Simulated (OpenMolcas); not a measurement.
# A workflow on C2H3Ge (SMILES [C]#[C][GeH3]), part 2 of 3

OpenMolcas 26.06. The steps go on from the part before.

**5. The energy along one coordinate at SC-NEVPT2(3,3)/ANO-RCC-VDZP (DKH2, pt2 variant SC-NEVPT2) (run 4)**

File step4.inp:

```
>>> COPY $CurrDir/step2.RasOrb $Project.RasOrb
>>> ForEach K in (1, 2, 3, 4, 5, 6, 7, 8, 9)
&gateway
coord=$CurrDir/point$K.xyz
basis=ANO-RCC-VDZP
group=NoSym
&seward
&rasscf
fileorb=$Project.RasOrb
spin=2
nactel=3 0 0
inactive=22
ras2=3
orblisting=Nothing
&caspt2
sc-nevpt2
frozen=11
>>> EndDo
```

Started as:

```console
$ export MOLCAS_MEM=1860
$ pymolcas step4.inp > step4.log
```

What it wrote:

```text
--- Start Module: gateway ---

                                              &GATEWAY

                       available to each process: 1.9 GB of memory, 1 thread

++    Symmetry information:
      ---------------------

                    Character Table for C1

                             E
                    a        1  x, y, xy, Rz, z, xz, Ry, yz, Rx, I
--

++    Basis set information:
      ----------------------

      Basis set label: C.ANO-RCC...3S2P1D.

      Electronic valence basis set:
      ------------------
      Associated Effective Charge   6.000000 au
      Associated Actual Charge      6.000000 au
      Nuclear Model: Point charge

      Shell  nPrim  nBasis  Cartesian Spherical Contaminant
         s      14       3        X
         p       9       2        X
         d       4       1                 X

      Basis set label: GE.ANO-RCC...5S4P2D.

      Electronic valence basis set:
      ------------------
      Associated Effective Charge  32.000000 au
      Associated Actual Charge     32.000000 au
      Nuclear Model: Point charge

      Shell  nPrim  nBasis  Cartesian Spherical Contaminant
         s      20       5        X
         p      17       4        X
         d      11       2                 X

      Basis set label: H.ANO-RCC...2S1P.

      Electronic valence basis set:
      ------------------
      Associated Effective Charge   1.000000 au
      Associated Actual Charge      1.000000 au
      Nuclear Model: Point charge

      Shell  nPrim  nBasis  Cartesian Spherical Contaminant
         s       8       2        X
         p       4       1        X
--

++    Molecular structure info:
      -------------------------

                    ************************************************
                    **** Cartesian Coordinates / bohr, angstrom ****
                    ************************************************

     Center  Label                x              y              z                     x              y              z
        1      C1               1.857529      -3.483504       1.967435              0.982962      -1.843391       1.041122
        2      C2               0.897170      -1.680138       0.936401              0.474762      -0.889091       0.495522
        3      GE3             -0.461471       0.871353      -0.524777             -0.244200       0.461100      -0.277700
        4      H4              -2.800763      -0.053101      -1.957567             -1.482100      -0.028100      -1.035900
        5      H5               1.480978       2.002543      -2.348741              0.783700       1.059700      -1.242900
        6      H6              -1.196197       2.789992       1.514427             -0.633000       1.476400       0.801400

                    ***************************************
                    *    InterNuclear Distances / bohr    *
                    ***************************************

               1 C1            2 C2            3 GE3           4 H4            5 H5            6 H6
    1 C1       0.000000
    2 C2       2.288547        0.000000
    3 GE3      5.527537        3.238990        0.000000
    4 H4       6.990922        4.969609        2.894787        0.000000
    5 H5       6.990556        4.969419        2.894744        4.765711        0.000000
    6 H6       6.991939        4.969745        2.894710        4.765769        4.765648        0.000000

                    *******************************************
                    *    InterNuclear Distances / angstrom    *
                    *******************************************

               1 C1            2 C2            3 GE3           4 H4            5 H5            6 H6
    1 C1       0.000000
    2 C2       1.211047        0.000000
    3 GE3      2.925046        1.714000        0.000000
    4 H4       3.699437        2.629804        1.531855        0.000000
    5 H5       3.699243        2.629703        1.531833        2.521906        0.000000
    6 H6       3.699975        2.629876        1.531815        2.521936        2.521872        0.000000

                    **************************************
                    *    Valence Bond Angles / degree    *
                    **************************************
                          Atom centers                 Phi
                      4 H4       3 GE3      5 H5       110.80
                      4 H4       3 GE3      6 H6       110.81
                      5 H5       3 GE3      6 H6       110.80
--

            Nuclear Potential Energy            149.73316155 au

--- Stop Module: gateway /rc=_RC_ALL_IS_WELL_ ---

--- Start Module: seward ---

                                              &SEWARD

                       available to each process: 1.9 GB of memory, 1 thread

               SEWARD will generate:
                  Multipole Moment integrals up to order  2
                  Kinetic Energy integrals
                  Nuclear Attraction integrals (point charge)
                  One-Electron Hamiltonian integrals
[... 115 lines left out ...]
                                         RASSCF iterations: Energy and convergence statistics
[... 23 lines left out ...]
      conf/sym  111     Coeff  Weight
[... 24 lines left out ...]
      Final state energy(ies):
[... 108 lines left out ...]
      Spin density orbitals for root   1 are written to the SPDORB.1 file
[... 93 lines left out ...]
      Reference energy:       -2174.3694614757
[... 16 lines left out ...]
      Total energy:           -2174.8779006809
[... 271 lines left out ...]
      Convergence after 11 iterations
[... 16 lines left out ...]
      Natural orbitals and occupation numbers for root  1
[... 23 lines left out ...]
::    RASSCF root number  1 Total energy:  -2174.39192961
[... 117 lines left out ...]
 ###    WARNING: User changed nr of frozen orbitals.                         ###
[... 84 lines left out ...]
      Total energy:           -2174.8966541523
[... 15 lines left out ...]
      Reference weight:           0.85875
[... 277 lines left out ...]
      Note: transformation to natural orbitals
[... 12 lines left out ...]
      *                                                    Final results                                                     *
[... 20 lines left out ...]
      Von Neumann Entropy (Root   1) =  0.59035
[... 162 lines left out ...]
      Imaginary shift                            0.00
[... 40 lines left out ...]
      Reference weight:           0.85539
[... 27 lines left out ...]
::    SC-NEVPT2 Root  1     Total energy:  -2174.88502827
[... 266 lines left out ...]
      printout of CI-coefficients larger than  0.05 for root  1
[... 12 lines left out ...]
++    Final optimization conditions:
[... 46 lines left out ...]
      Dipole Moment (debye):
[... 151 lines left out ...]
 Compute H0 matrices for state    1
[... 29 lines left out ...]
  FINAL SC-NEVPT2 RESULT:
[... 197 lines left out ...]
      Nuclear repulsion energy =  116.59976901
[... 90 lines left out ...]
      energy=   -2174.308178
[... 15 lines left out ...]
      RASSCF energy for state  1                  -2174.30817797
[... 118 lines left out ...]
      Natural orbitals for root   1 are written to the RASORB.1 file
[... 92 lines left out ...]
  FINAL PC-NEVPT2 RESULT:
[... 15 lines left out ...]
      Reference energy:       -2174.3081779654
[... 263 lines left out ...]
                                         RASSCF iterations: Energy and convergence statistics
[... 23 lines left out ...]
      conf/sym  111     Coeff  Weight
[... 27 lines left out ...]
      Final state energy(ies):
[... 110 lines left out ...]
      Spin density orbitals for root   1 are written to the SPDORB.1 file
[... 93 lines left out ...]
      Reference energy:       -2174.2638558229
[... 16 lines left out ...]
      Total energy:           -2174.7579168154
[... 271 lines left out ...]
      Convergence after 13 iterations
[... 21 lines left out ...]
      Natural orbitals and occupation numbers for root  1
[... 23 lines left out ...]
::    RASSCF root number  1 Total energy:  -2174.24480687
[... 119 lines left out ...]
 ###    WARNING: User changed nr of frozen orbitals.                         ###
[... 84 lines left out ...]
      Total energy:           -2174.7397777928
[... 15 lines left out ...]
      Reference weight:           0.84874
[... 277 lines left out ...]
      Note: transformation to natural orbitals
[... 12 lines left out ...]
      *                                                    Final results                                                     *
[... 20 lines left out ...]
      Von Neumann Entropy (Root   1) =  1.27304
[... 164 lines left out ...]
      Imaginary shift                            0.00
[... 40 lines left out ...]
      Reference weight:           0.84663
[... 27 lines left out ...]
::    SC-NEVPT2 Root  1     Total energy:  -2174.73560594
[... 268 lines left out ...]
      printout of CI-coefficients larger than  0.05 for root  1
[... 12 lines left out ...]
++    Final optimization conditions:
[... 46 lines left out ...]
      Dipole Moment (debye):
[... 23 lines left out ...]
      Total electronic spin=    1.000000
--

      LoProp population analysis for root number:  1
      -----------------------------------------------

++    LoProp analysis:
      ----------------

++    Static properties:
      ------------------

      LoProp Charges per center

                   C1       C2       GE3      H4       H5       H6
      Nuclear      6.0000   6.0000  32.0000   1.0000   1.0000   1.0000
      Electronic  -5.9991  -6.0009 -31.8235  -1.0588  -1.0588  -1.0588

      Total        0.0009  -0.0009   0.1765  -0.0588  -0.0588  -0.0588
--

      Natural Bond Order analysis for root number:  1

++    Natural Bond Order analysis
      ---------------------------
      Based on LoProp computed density
      -------------------------------------------------------------------------------------
      Atom A       Atom B       Bond Order
        C1           C2             1.573
      -------------------------------------------------------------------------------------
      NBO located      3.147 electrons involved in    1 bonds.
      NBO located      0.998 non-bonded electrons on atom C1
      NBO located      0.998 non-bonded electrons on atom C2
      NBO located      1.007 non-bonded electrons on atom GE3
      NBO located      1.002 non-bonded electrons on atom GE3
      NBO located      1.002 non-bonded electrons on atom GE3
      NBO located      0.998 non-bonded electrons on atom GE3
      NBO located      0.998 non-bonded electrons on atom GE3
      NBO located      0.999 non-bonded electrons on atom GE3
      NBO located      0.999 non-bonded electrons on atom GE3
      NBO located      1.000 non-bonded electrons on atom GE3
      NBO located      1.000 non-bonded electrons on atom GE3
      NBO located      1.000 non-bonded electrons on atom GE3
      NBO located      1.000 non-bonded electrons on atom GE3
      NBO located      1.000 non-bonded electrons on atom GE3
      NBO located      1.000 non-bonded electrons on atom GE3
      NBO located      1.000 non-bonded electrons on atom GE3
      The remaining    6.214 electrons are to be considered as diffuse
--

--

      Average orbitals are written to the RASORB file
      Natural orbitals for root   1 are written to the RASORB.1 file
      Spin density orbitals for root   1 are written to the SPDORB.1 file

--- Stop Module: rasscf /rc=_RC_ALL_IS_WELL_ ---
--- Module rasscf spent 2 seconds ---

--- Start Module: caspt2 ---

                                              &CASPT2

                       available to each process: 1.9 GB of memory, 1 thread

 ###############################################################################
 ###    WARNING: User changed nr of frozen orbitals.                         ###
 ###############################################################################

++    Wave function specifications:
      -----------------------------

      Number of closed shell electrons          22
      Number of electrons in active shells       3
      Max number of holes in RAS1 space          0
      Max number of electrons in RAS3 space      0
      Number of inactive orbitals               11
      Number of active orbitals                  3
      Number of secondary orbitals              45
      Spin quantum number                      0.5
      State symmetry                             1
      Number of CSFs                             8
      Number of CASSCF root(s) available         1
      NEVPT2 state passed to geometry opt.       1
      A file JOBMIX will be created
      This is a CASSCF or RASSCF reference function
--

++    Orbital specifications:
      -----------------------

      Symmetry species                           1
                                                 a
      Frozen orbitals                           11
      Inactive orbitals                         11
      Active orbitals                            3
      Secondary orbitals                        45
      Deleted orbitals                           0
      Number of basis functions                 70
--

++    NEVPT2 specifications:
      ----------------------

      Type of calculation                        SS-NEVPT2
      Internal contraction for energies          partially and strongly contracted
                                                 (PC-NEVPT2 and SC-NEVPT2)
      Denominator threshold for SC-NEVPT2        1.00E-09
      Fock operator                              state-specific
      0th-order Hamiltonian                      DYALL
      IPEA shift                                 0.00
      Real shift                                 0.00
      Imaginary shift                            0.00
      The input orbitals will be transformed to quasi-canonical
--

--------------------------------------------------------------------------------
 Estimated memory requirements:
  POLY3 :                   250248
  RHS:                      325278
  SIGMA :                   386620
  PRPCTL:                        0
 Available workspace:    232487588

++ NEVPT2 computation for group   1

********************************************************************************
 Multi-State initialization phase begins for group   1
--------------------------------------------------------------------------------
********************************************************************************
 Compute H0 matrices for state    1
--------------------------------------------------------------------------------
--------------------------------------------------------------------------------
 H0 matrices have been computed.

********************************************************************************
  NEVPT2 EQUATION SOLUTION
--------------------------------------------------------------------------------

  Total nr of NEVPT2 parameters:
   Before reduction:      226083
   After  reduction:      220782

 Variance of |WF0>:       2.2583921727
-----------------------------------------------------------------------------------------------------------------------------

  FINAL PC-NEVPT2 RESULT:

      Reference energy:       -2174.2439599631
      E2 (Non-variational):      -0.4922643716
      E2 (Variational):          -0.4922643716
      Total energy:           -2174.7362243347
      Residual norm:              0.0000000000
      Reference weight:           0.84681

      Contributions to the PC-NEVPT2 correlation energy
      Active & Virtual Only:         -0.0027929299
      One Inactive Excited:          -0.0923539629
      Two Inactive Excited:          -0.3971174788

  FINAL SC-NEVPT2 RESULT:

      Reference energy:       -2174.2439599631
      E2 (Non-variational):      -0.4911157207
      E2 (Variational):          -0.4911157207
      Total energy:           -2174.7350756838
      Residual norm:              0.0000000000
      Reference weight:           0.84965

      Contributions to the SC-NEVPT2 correlation energy
      Active & Virtual only:         -0.0027928202
      One Inactive Excited:          -0.0912055974
      Two Inactive Excited:          -0.3971173031

   (Skip denominator check etc. with SC-NEVPT2 wavefunction)

   (Skipping property calculation,
    use PROP keyword to activate)
--

  Total SC-NEVPT2 energies:
::    SC-NEVPT2 Root  1     Total energy:  -2174.73507568

  A NEW JOBIPH FILE NAMED 'JOBMIX' IS PREPARED.
********************************************************************************
--- Stop Module: caspt2 /rc=_RC_ALL_IS_WELL_ ---

>>> END FOREACH

.##################.
.# Happy landing! #.
.##################.

    Timing: Wall=88.41 User=77.49 System=10.83
```

Run time: 89 s. Hardware: 1 thread of Arm Neoverse V1, shared host; peak memory 0.46 GiB.

The scan, from its lowest point:

```csv
Ge3–C2 (Å),energy (kJ/mol)
1.714,45.5
1.905,0.0
2.095,26.8
2.381,115.0
2.762,241.3
3.238,360.5
3.810,411.2
4.572,419.1
5.714,420.5
```

(Part 2 of 3 ends here.)
